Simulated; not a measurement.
# Arsenic, beta-Sn type under r²SCAN: from relaxation to bulk modulus, part 2 of 2

Aim: take arsenic in the beta-Sn type structure, relax it, solve it on a dense k-mesh, switch on spin-orbit coupling, then scale the cell to 7 volumes from 88 to 112 % of the relaxed one and try a fit of the equation of state. The k-meshes are 13×13×9 for the relaxation; 24×24×14 for the dense run; 14×14×9 for spin-orbit coupling; 16×16×10 for the volumes.

DFT, r2SCAN, plane waves (500 eV) with PAW, scalar-relativistic. Earlier steps stand in the parts before.

### Step 4. Spin-orbit coupling switched on

Contents of input.yaml:

```yaml
crystal:
  lattice:
    - [-3.4128368434, 3.0364212394, 1.3866243494]
    - [3.0364212394, -3.4128368434, 1.3866243494]
    - [2.8919469185, 2.8919469185, -2.0760302176]
  atoms:
    - { symbol: As, position: [0.0335656455, 0.9664343545, 1.0] }
    - { symbol: As, position: [0.7164343545, 0.2835656455, 0.5] }
hamiltonian:
  xc: r2scan
  pseudopotentials:
    kind: paw_fr
    paw:
      As: "pseudopotentials/As.paw"
basis:
  ecutwfc: 500
  fft_grid_basis: typed
kpoints:
  mp_grid: { grid: [14, 14, 9], shift: [0, 0, 0] }
magnetization:
  noncollinear: true
  spin_orbit: true
scf:
  occupations: { method: fermi_dirac, width: 0.1 }
```

The run is started by

```console
> dft run input.yaml --threads 1 --pin off --max-ram 3584MiB --backend cpu --events-out ev --progress --plain --runs-dir out
```

The log of the run (excerpt; [...] marks lines left out):

```text
[...]
Pseudopotentials: kind: paw_fr
Pseudopotential: As, paw_fr, valence charge 15, recommended cutoff 500 eV (meta_gga), <dir>
Functional definition: r2SCAN
[...]
non-collinear run that drives no moment, with spin-orbit: no starting moment large enough to seed its density (crystal.atoms[].spin), no starting occupations that ask for one, no magnetisation constraint and no magnetic field, so the semilocal B_xc is pinned to zero
Crystal: 2 atoms, lattice volume = 46.684 Å³
Basis set: ecut = 500 eV, 1197 PW (Γ), exchange–correlation on 144×144×144 points (64 copies of the dense FFT grid, shifted against one another)
Bands: 38, of which v1, the nominal top of the filled ones, is band 30 counted from 1 (29 counted from 0)
Symmetry: 4 space group operations + 4 with time reversal
Magnetic group: BNS 15.86 (UNI 93), of the structure as read, at distance tolerance 3.6e-5 Å
[...]
spin=Noncollinear: Kerker preconditioning applied to the charge; magnetization (m_x, m_y, m_z) channels mix plain (no charge-response kernel on spin).
[...]
SCF iter   8: F=-9722.904235 eV  HF=-9722.904235 eV  |F-HF|=1.20e-10  |Δ(HF+E_count)|=   3.60e-7  Δρ=9.59e-6  dr2=8.91e-8  dr2_τ=1.86e-10  dr2_m=0.00e0 (ungated)  ethr=3.33e-10  |M|=0.00e0 ∫|m|=0.00e0 μB  |m|>n=0.0e0 m-floor=0.0e0 τ_xc=0.0e0  ⟨swp⟩=1.3  Hψ=22240  notcnv=0
[...]
SCF converged after 8 iterations
Magnetization: |M| = 0.0000 μB,  M = (+0.0000, +0.0000, +0.0000) μB
Absolute magnetization: 0.0000 μB (∫|m|)
  site 0: m = (+0.0000, +0.0000, +0.0000) μB, |m| = 0.0000 μB  (R = 1.02 Å)
  site 1: m = (+0.0000, +0.0000, +0.0000) μB, |m| = 0.0000 μB  (R = 1.02 Å)
Free energy (F): -9722.904235 eV
[...]
E sigma→0 (E₀):  -9722.895920 eV
Entropy (-TS):   -0.016630 eV (-8.315 meV/atom)
Fermi energy:    9.080741 eV
[...]
```

Run time: 4.1 min. Hardware: 1 thread of Intel Xeon Platinum 8259CL at 2.50GHz (Skylake/Cascade Lake), shared host; peak memory 1.8 GiB.

Side by side:

```
                          scalar-relativistic      with spin-orbit coupling
         k-mesh                      24×24×14                       14×14×9
gap on the mesh  none (levels filled in part)  none (levels filled in part)
```

The meshes differ, so small differences between the columns need not come from spin-orbit coupling.

### Step 5. At 88 % of the relaxed volume

Contents of input.yaml:

```yaml
crystal:
  lattice:
    - [-3.2704668441, 2.9097538042, 1.3287798884]
    - [2.9097538042, -3.2704668441, 1.3287798884]
    - [2.7713063782, 2.7713063782, -1.9894264816]
  atoms:
    - { symbol: As, position: [0.0335656455, 0.9664343545, 1.0] }
    - { symbol: As, position: [0.7164343545, 0.2835656455, 0.5] }
hamiltonian:
  xc: r2scan
  pseudopotentials:
    kind: paw
    paw:
      As: "pseudopotentials/As.paw"
basis:
  ecutwfc: 500
  fft_grid_basis: typed
kpoints:
  mp_grid: { grid: [16, 16, 10], shift: [0, 0, 0] }
magnetization:
  spin_polarized: false
scf:
  occupations: { method: fermi_dirac, width: 0.1 }
  lower_state_search: "off"
output:
  stress: true
  write_density: true
  write_potential: true
  elf: true
  volumetric_format: npy
```

The run is started by

```console
> dft run input.yaml --threads 1 --pin off --max-ram 3584MiB --backend cpu --events-out ev --progress --plain --runs-dir out
```

The log of the run (excerpt; [...] marks lines left out):

```text
[...]
[... 3 set-up lines as earlier in the session ...]
[...]
Crystal: 2 atoms, lattice volume = 41.082 Å³
Basis set: ecut = 500 eV, 1035 PW (Γ), exchange–correlation on 144×144×144 points (64 copies of the dense FFT grid, shifted against one another)
Bands: 19, of which v1, the nominal top of the filled ones, is band 15 counted from 1 (14 counted from 0)
[... 1 set-up line as earlier in the session ...]
Space group: C2/c (ITA 15), of the structure as read, at distance tolerance 3.5e-5 Å
k-points: 690 of 2560
[...]
SCF iter   1: F=-9728.721773 eV  HF=-9728.710916 eV  |F-HF|=1.09e-2  |Δ(HF+E_count)|=         —  Δρ=3.56e-3  dr2=5.72e-3  dr2_τ=4.81e-3  ethr=1.77e-3  ⟨swp⟩=5.2  Hψ=63455  notcnv=0
[...]
SCF iter   7: F=-9728.728688 eV  HF=-9728.728688 eV  |F-HF|=5.84e-9  |Δ(HF+E_count)|=   5.01e-8  Δρ=5.78e-6  dr2=1.88e-8  dr2_τ=2.82e-10  ethr=3.33e-10  ⟨swp⟩=8.9  Hψ=75958  notcnv=0
[...]
SCF converged after 7 iterations
Free energy (F): -9728.728688 eV
[...]
E sigma→0 (E₀):  -9728.719337 eV
Entropy (-TS):   -0.018702 eV (-9.351 meV/atom)
Fermi energy:    11.055599 eV
[...]
--- Stress (GPa, compression-positive) ---
       10.651367       1.501766      -0.144812
        1.501766      10.651367      -0.144812
       -0.144812      -0.144812      12.783252
  P = ⅓ Tr σ = 11.3620 GPa (113.620 kbar)
--- Band table (eV; the first three rows and the last of 690) ---
  k-point 0: bands = ["-25.8373", "-25.8221", "-25.7571", "-25.7264", "-25.7159", "-25.6894", "-25.6696", "-25.6445", "-25.6218", "-25.5676", "-5.2697", "1.8343", "6.2579", "7.3089", "12.2778", "15.1612", "15.2829", "18.5859", "18.9772"]
[...]
```

Wall time 99 s (1 thread of Intel Xeon Platinum 8259CL at 2.50GHz (Skylake/Cascade Lake), shared host); peak memory 1.1 GiB.

The maps below are laid out on this run's own conventional cell (a, b, c = 2.706, 8.740, 3.474 Å).

Density in a lattice plane of the grid's cell (edges 8.74 and 3.47 Å, at 0.000 of the third edge), which holds As.

Ten even steps from '0' (0.03 e/Å³) to '9' (31.44 e/Å³):
```
121000000000000000000000
000000000000000000000000
000012100000000000000000
000039500000000000000000
000012100000000000000000
000000000000000000000000
121000000000000000000000
593000000000000000000000
```
Columns run along the first of these edges and rows up along the second, over one cell in 24 and 8 even steps from the bottom left corner. Atoms in the plane (fractional): As at (0.03, 0.00), As at (0.22, 0.50).

ELF in the same plane.

Values, 6 rows by 12 columns:
```
0.61 0.58 0.69 0.54 0.21 0.11 0.38 0.28 0.11 0.09 0.07 0.75
0.54 0.69 0.58 0.61 0.75 0.07 0.09 0.11 0.28 0.38 0.11 0.21
0.10 0.45 0.25 0.27 0.82 0.16 0.02 0.10 0.44 0.56 0.20 0.03
0.54 0.69 0.58 0.61 0.75 0.07 0.09 0.11 0.28 0.38 0.11 0.21
0.61 0.58 0.69 0.54 0.21 0.11 0.38 0.28 0.11 0.09 0.07 0.75
0.25 0.26 0.45 0.10 0.03 0.20 0.56 0.44 0.10 0.02 0.16 0.82
```
Columns run along the first of these edges and rows up along the second, over one cell in 12 and 6 even steps from the bottom left corner. Atoms in the plane (fractional): As at (0.03, 0.00), As at (0.22, 0.50).

Both are smooth fields of the valence electrons: close to the nuclei they are not physical.

The highest ELF values outside the cores: 0.82 beside As, off the lines to its neighbours, 1.1 Å from As; 0.77 on the As–As line, 1.2 Å from As.

### Step 6. At 92 % of the relaxed volume

input.yaml, as its differences from that of step 5:

```diff
@@ -2,5 +2,5 @@
   lattice:
-    - [-3.2704668441, 2.9097538042, 1.3287798884]
-    - [2.9097538042, -3.2704668441, 1.3287798884]
-    - [2.7713063782, 2.7713063782, -1.9894264816]
+    - [-3.3192869796, 2.9531893691, 1.3486153484]
+    - [2.9531893691, -3.3192869796, 1.3486153484]
+    - [2.8126752589, 2.8126752589, -2.0191237925]
   atoms:
@@ -26,5 +26 @@
   stress: true
-  write_density: true
-  write_potential: true
-  elf: true
-  volumetric_format: npy
```

The run is started by

```console
> dft run input.yaml --threads 1 --pin off --max-ram 3584MiB --backend cpu --events-out ev --progress --plain --runs-dir out
```

The log of the run (excerpt; [...] marks lines left out):

```text
[...]
[... 3 set-up lines as earlier in the session ...]
[...]
Crystal: 2 atoms, lattice volume = 42.949 Å³
Basis set: ecut = 500 eV, 1073 PW (Γ), exchange–correlation on 144×144×144 points (64 copies of the dense FFT grid, shifted against one another)
Bands: 19, of which v1, the nominal top of the filled ones, is band 15 counted from 1 (14 counted from 0)
[... 2 set-up lines as earlier in the session ...]
k-points: 690 of 2560
[...]
SCF iter   1: F=-9728.826352 eV  HF=-9728.818941 eV  |F-HF|=7.41e-3  |Δ(HF+E_count)|=         —  Δρ=3.40e-3  dr2=5.25e-3  dr2_τ=3.95e-3  ethr=1.77e-3  ⟨swp⟩=5.2  Hψ=63544  notcnv=0
[...]
SCF iter   7: F=-9728.833127 eV  HF=-9728.833127 eV  |F-HF|=5.34e-9  |Δ(HF+E_count)|=   4.96e-8  Δρ=5.83e-6  dr2=2.10e-8  dr2_τ=2.95e-10  ethr=3.33e-10  ⟨swp⟩=4.3  Hψ=40406  notcnv=0
[...]
SCF converged after 7 iterations
Free energy (F): -9728.833127 eV
[...]
E sigma→0 (E₀):  -9728.823892 eV
Entropy (-TS):   -0.018471 eV (-9.236 meV/atom)
Fermi energy:    10.325071 eV
[...]
--- Stress (GPa, compression-positive) ---
        6.028074       0.866762      -0.232216
        0.866762       6.028074      -0.232216
       -0.232216      -0.232216       8.111872
  P = ⅓ Tr σ = 6.7227 GPa (67.227 kbar)
```

It took 78 s on 1 thread of Intel Xeon Platinum 8259CL at 2.50GHz (Skylake/Cascade Lake), shared host; peak memory 1.2 GiB.

### Step 7. At 96 % of the relaxed volume

input.yaml, as its differences from that of step 6:

```diff
@@ -2,5 +2,5 @@
   lattice:
-    - [-3.3192869796, 2.9531893691, 1.3486153484]
-    - [2.9531893691, -3.3192869796, 1.3486153484]
-    - [2.8126752589, 2.8126752589, -2.0191237925]
+    - [-3.3667117724, 2.9953834893, 1.3678838852]
+    - [2.9953834893, -3.3667117724, 1.3678838852]
+    - [2.8528617635, 2.8528617635, -2.0479723157]
   atoms:
```

The run is started by

```console
> dft run input.yaml --threads 1 --pin off --max-ram 3584MiB --backend cpu --events-out ev --progress --plain --runs-dir out
```

The log of the run (excerpt; [...] marks lines left out):

```text
[...]
[... 3 set-up lines as earlier in the session ...]
[...]
Crystal: 2 atoms, lattice volume = 44.816 Å³
Basis set: ecut = 500 eV, 1137 PW (Γ), exchange–correlation on 144×144×144 points (64 copies of the dense FFT grid, shifted against one another)
Bands: 19, of which v1, the nominal top of the filled ones, is band 15 counted from 1 (14 counted from 0)
[... 2 set-up lines as earlier in the session ...]
k-points: 690 of 2560
[...]
SCF iter   1: F=-9728.882386 eV  HF=-9728.877522 eV  |F-HF|=4.86e-3  |Δ(HF+E_count)|=         —  Δρ=3.27e-3  dr2=4.76e-3  dr2_τ=3.32e-3  ethr=1.77e-3  ⟨swp⟩=5.3  Hψ=63530  notcnv=0
[...]
SCF iter   7: F=-9728.888807 eV  HF=-9728.888807 eV  |F-HF|=5.22e-9  |Δ(HF+E_count)|=   4.72e-8  Δρ=5.88e-6  dr2=2.33e-8  dr2_τ=3.11e-10  ethr=3.33e-10  ⟨swp⟩=4.3  Hψ=40452  notcnv=0
[...]
SCF converged after 7 iterations
Free energy (F): -9728.888807 eV
[...]
E sigma→0 (E₀):  -9728.879630 eV
Entropy (-TS):   -0.018353 eV (-9.176 meV/atom)
Fermi energy:    9.650623 eV
[...]
--- Stress (GPa, compression-positive) ---
        2.305473       0.347129      -0.291682
        0.347129       2.305473      -0.291682
       -0.291682      -0.291682       4.276846
  P = ⅓ Tr σ = 2.9626 GPa (29.626 kbar)
```

Run time: 96 s. Hardware: 1 thread of Intel Xeon Platinum 8259CL at 2.50GHz (Skylake/Cascade Lake), shared host; peak memory 1.2 GiB.

### Step 8. At 100 % of the relaxed volume

input.yaml, as its differences from that of step 7:

```diff
@@ -2,5 +2,5 @@
   lattice:
-    - [-3.3667117724, 2.9953834893, 1.3678838852]
-    - [2.9953834893, -3.3667117724, 1.3678838852]
-    - [2.8528617635, 2.8528617635, -2.0479723157]
+    - [-3.4128368434, 3.0364212394, 1.3866243494]
+    - [3.0364212394, -3.4128368434, 1.3866243494]
+    - [2.8919469185, 2.8919469185, -2.0760302176]
   atoms:
```

The run is started by

```console
> dft run input.yaml --threads 1 --pin off --max-ram 3584MiB --backend cpu --events-out ev --progress --plain --runs-dir out
```

The log of the run (excerpt; [...] marks lines left out):

```text
[...]
[... 3 set-up lines as earlier in the session ...]
[...]
Crystal: 2 atoms, lattice volume = 46.684 Å³
Basis set: ecut = 500 eV, 1197 PW (Γ), exchange–correlation on 144×144×144 points (64 copies of the dense FFT grid, shifted against one another)
Bands: 19, of which v1, the nominal top of the filled ones, is band 15 counted from 1 (14 counted from 0)
[... 2 set-up lines as earlier in the session ...]
k-points: 690 of 2560
[...]
SCF iter   1: F=-9728.898904 eV  HF=-9728.896128 eV  |F-HF|=2.78e-3  |Δ(HF+E_count)|=         —  Δρ=3.16e-3  dr2=4.34e-3  dr2_τ=2.86e-3  ethr=1.77e-3  ⟨swp⟩=5.3  Hψ=63420  notcnv=0
[...]
SCF iter   6: F=-9728.904936 eV  HF=-9728.904936 eV  |F-HF|=1.40e-8  |Δ(HF+E_count)|=   1.18e-7  Δρ=4.73e-6  dr2=9.22e-9  dr2_τ=3.03e-10  ethr=3.33e-10  ⟨swp⟩=4.6  Hψ=47946  notcnv=0
[...]
SCF converged after 6 iterations
Free energy (F): -9728.904936 eV
[...]
E sigma→0 (E₀):  -9728.895721 eV
Entropy (-TS):   -0.018429 eV (-9.215 meV/atom)
Fermi energy:    9.026505 eV
[...]
--- Stress (GPa, compression-positive) ---
       -0.699240      -0.075888      -0.332279
       -0.075888      -0.699240      -0.332279
       -0.332279      -0.332279       1.132096
  P = ⅓ Tr σ = -0.0888 GPa (-0.888 kbar)
```

It took 81 s on 1 thread of Intel Xeon Platinum 8259CL at 2.50GHz (Skylake/Cascade Lake), shared host; peak memory 1.2 GiB.

### Step 9. At 104 % of the relaxed volume

input.yaml, as its differences from that of step 8:

```diff
@@ -2,5 +2,5 @@
   lattice:
-    - [-3.4128368434, 3.0364212394, 1.3866243494]
-    - [3.0364212394, -3.4128368434, 1.3866243494]
-    - [2.8919469185, 2.8919469185, -2.0760302176]
+    - [-3.4577477416, 3.0763787326, 1.4048714992]
+    - [3.0763787326, -3.4577477416, 1.4048714992]
+    - [2.9300032158, 2.9300032158, -2.1033495375]
   atoms:
```

The run is started by

```console
> dft run input.yaml --threads 1 --pin off --max-ram 3584MiB --backend cpu --events-out ev --progress --plain --runs-dir out
```

The log of the run (excerpt; [...] marks lines left out):

```text
[...]
[... 3 set-up lines as earlier in the session ...]
[...]
Crystal: 2 atoms, lattice volume = 48.551 Å³
Basis set: ecut = 500 eV, 1221 PW (Γ), exchange–correlation on 144×144×144 points (64 copies of the dense FFT grid, shifted against one another)
Bands: 19, of which v1, the nominal top of the filled ones, is band 15 counted from 1 (14 counted from 0)
[... 2 set-up lines as earlier in the session ...]
k-points: 690 of 2560
[...]
SCF iter   1: F=-9728.884291 eV  HF=-9728.882545 eV  |F-HF|=1.75e-3  |Δ(HF+E_count)|=         —  Δρ=3.03e-3  dr2=3.86e-3  dr2_τ=2.53e-3  ethr=1.77e-3  ⟨swp⟩=5.3  Hψ=63489  notcnv=0
[...]
SCF iter   6: F=-9728.888964 eV  HF=-9728.888964 eV  |F-HF|=6.66e-9  |Δ(HF+E_count)|=   6.15e-8  Δρ=6.10e-6  dr2=2.91e-8  dr2_τ=1.93e-10  ethr=3.33e-10  ⟨swp⟩=4.4  Hψ=40405  notcnv=0
[...]
SCF converged after 6 iterations
Free energy (F): -9728.888964 eV
[...]
E sigma→0 (E₀):  -9728.879619 eV
Entropy (-TS):   -0.018689 eV (-9.345 meV/atom)
Fermi energy:    8.448442 eV
[...]
--- Stress (GPa, compression-positive) ---
       -3.129769      -0.416278      -0.360933
       -0.416278      -3.129769      -0.360933
       -0.360933      -0.360933      -1.436252
  P = ⅓ Tr σ = -2.5653 GPa (-25.653 kbar)
```

Run time: 78 s. Hardware: 1 thread of Intel Xeon Platinum 8259CL at 2.50GHz (Skylake/Cascade Lake), shared host; peak memory 1.2 GiB.

### Step 10. At 108 % of the relaxed volume

input.yaml, as its differences from that of step 9:

```diff
@@ -2,5 +2,5 @@
   lattice:
-    - [-3.4577477416, 3.0763787326, 1.4048714992]
-    - [3.0763787326, -3.4577477416, 1.4048714992]
-    - [2.9300032158, 2.9300032158, -2.1033495375]
+    - [-3.5015213473, 3.11532437, 1.4226565708]
+    - [3.11532437, -3.5015213473, 1.4226565708]
+    - [2.9670958018, 2.9670958018, -2.129977042]
   atoms:
```

The run is started by

```console
> dft run input.yaml --threads 1 --pin off --max-ram 3584MiB --backend cpu --events-out ev --progress --plain --runs-dir out
```

The log of the run (excerpt; [...] marks lines left out):

```text
[...]
[... 3 set-up lines as earlier in the session ...]
[...]
Crystal: 2 atoms, lattice volume = 50.419 Å³
Basis set: ecut = 500 eV, 1285 PW (Γ), exchange–correlation on 144×144×144 points (64 copies of the dense FFT grid, shifted against one another)
Bands: 19, of which v1, the nominal top of the filled ones, is band 15 counted from 1 (14 counted from 0)
[... 1 set-up line as earlier in the session ...]
Space group: C2/c (ITA 15), of the structure as read, at distance tolerance 3.7e-5 Å
k-points: 690 of 2560
[...]
SCF iter   1: F=-9728.842726 eV  HF=-9728.842428 eV  |F-HF|=2.98e-4  |Δ(HF+E_count)|=         —  Δρ=2.94e-3  dr2=3.51e-3  dr2_τ=2.30e-3  ethr=1.77e-3  ⟨swp⟩=5.1  Hψ=63482  notcnv=0
[...]
SCF iter   6: F=-9728.846952 eV  HF=-9728.846952 eV  |F-HF|=4.00e-9  |Δ(HF+E_count)|=   4.99e-8  Δρ=5.59e-6  dr2=2.48e-8  dr2_τ=1.80e-10  ethr=3.33e-10  ⟨swp⟩=4.4  Hψ=40524  notcnv=0
[...]
SCF converged after 6 iterations
Free energy (F): -9728.846952 eV
[...]
E sigma→0 (E₀):  -9728.837419 eV
Entropy (-TS):   -0.019067 eV (-9.533 meV/atom)
Fermi energy:    7.912488 eV
[...]
--- Stress (GPa, compression-positive) ---
       -5.098292      -0.686502      -0.382221
       -0.686502      -5.098292      -0.382221
       -0.382221      -0.382221      -3.523272
  P = ⅓ Tr σ = -4.5733 GPa (-45.733 kbar)
```

Run time: 90 s. Hardware: 1 thread of Intel Xeon Platinum 8259CL at 2.50GHz (Skylake/Cascade Lake), shared host; peak memory 1.2 GiB.

### Step 11. At 112 % of the relaxed volume

input.yaml, as its differences from that of step 10:

```diff
@@ -2,5 +2,5 @@
   lattice:
-    - [-3.5015213473, 3.11532437, 1.4226565708]
-    - [3.11532437, -3.5015213473, 1.4226565708]
-    - [2.9670958018, 2.9670958018, -2.129977042]
+    - [-3.544227036, 3.1533198753, 1.4400077512]
+    - [3.1533198753, -3.544227036, 1.4400077512]
+    - [3.0032834634, 3.0032834634, -2.155954932]
   atoms:
```

The run is started by

```console
> dft run input.yaml --threads 1 --pin off --max-ram 3584MiB --backend cpu --events-out ev --progress --plain --runs-dir out
```

The log of the run (excerpt; [...] marks lines left out):

```text
[...]
[... 3 set-up lines as earlier in the session ...]
[...]
Crystal: 2 atoms, lattice volume = 52.286 Å³
Basis set: ecut = 500 eV, 1337 PW (Γ), exchange–correlation on 160×160×144 points (64 copies of the dense FFT grid, shifted against one another)
Bands: 19, of which v1, the nominal top of the filled ones, is band 15 counted from 1 (14 counted from 0)
[... 2 set-up lines as earlier in the session ...]
k-points: 690 of 2560
[...]
SCF iter   1: F=-9728.779752 eV  HF=-9728.780774 eV  |F-HF|=1.02e-3  |Δ(HF+E_count)|=         —  Δρ=2.89e-3  dr2=3.26e-3  dr2_τ=2.14e-3  ethr=1.77e-3  ⟨swp⟩=5.1  Hψ=63383  notcnv=0
[...]
SCF iter   6: F=-9728.783839 eV  HF=-9728.783839 eV  |F-HF|=2.68e-9  |Δ(HF+E_count)|=   3.41e-8  Δρ=5.40e-6  dr2=2.38e-8  dr2_τ=1.77e-10  ethr=3.33e-10  ⟨swp⟩=4.5  Hψ=40695  notcnv=0
[...]
SCF converged after 6 iterations
Free energy (F): -9728.783839 eV
[...]
E sigma→0 (E₀):  -9728.774086 eV
Entropy (-TS):   -0.019505 eV (-9.753 meV/atom)
Fermi energy:    7.414837 eV
[...]
--- Stress (GPa, compression-positive) ---
       -6.692699      -0.898833      -0.398647
       -0.898833      -6.692699      -0.398647
       -0.398647      -0.398647      -5.212315
  P = ⅓ Tr σ = -6.1992 GPa (-61.992 kbar)
```

Wall time 2.1 min (1 thread of Intel Xeon Platinum 8259CL at 2.50GHz (Skylake/Cascade Lake), shared host); peak memory 1.3 GiB.

### Step 12. The equation of state

All volumes keep the relaxed shape and fractional coordinates.

```
V (Å³/atom)  E − E₀ (meV/atom)  P from the stress (GPa)  P from the fit (GPa)
     20.541               88.2                    11.36                 11.39
     21.475               35.9                     6.72                  6.73
     22.408                8.0                     2.96                  2.96
     23.342                0.0                    -0.09                 -0.09
     24.276                8.0                    -2.57                 -2.57
     25.209               29.1                    -4.57                 -4.59
     26.143               60.8                    -6.20                 -6.23
```

Fit (Birch-Murnaghan, third order): V₀ = 23.310 Å³/atom, B₀ = 69 GPa, B₀′ = 4.2, largest residual 0.02 meV/atom.

### Step 13. Outcome

What follows sums up all 2 parts.

```
                      quantity                                              value
space group (spins left aside)                                      C2/c (No. 15)
             conventional cell  a = 2.824 Å, b = 9.121 Å, c = 3.625 Å, β = 90.22°
                        volume                                     23.342 Å³/atom
             shortest distance                                            2.463 Å
               gap on the mesh                       none (levels filled in part)
 relative to grey arsenic (A7)                                      +137 meV/atom
                   V₀, B₀, B₀′                        23.310 Å³/atom, 69 GPa, 4.2
```

From the guessed start the volume grew by 21.5 % in 24 steps. What began as beta-Sn type has relaxed into C2/c. What follows belongs to that structure, not to the type named at the start. The mesh has less symmetry than the lattice, which may have let the distortion in. It lies 137 meV/atom above the element's reference form at the same level (grey arsenic (A7), from a run of its own). Levels at the Fermi energy are filled in part, as in a metal. Totals with and without spin-orbit coupling (+3.0 eV/atom apart) can't be read as binding, since the two-component data shift the zero of energy. B₀ comes out at 69 GPa; letting shape and positions relax at each volume could only lower it.
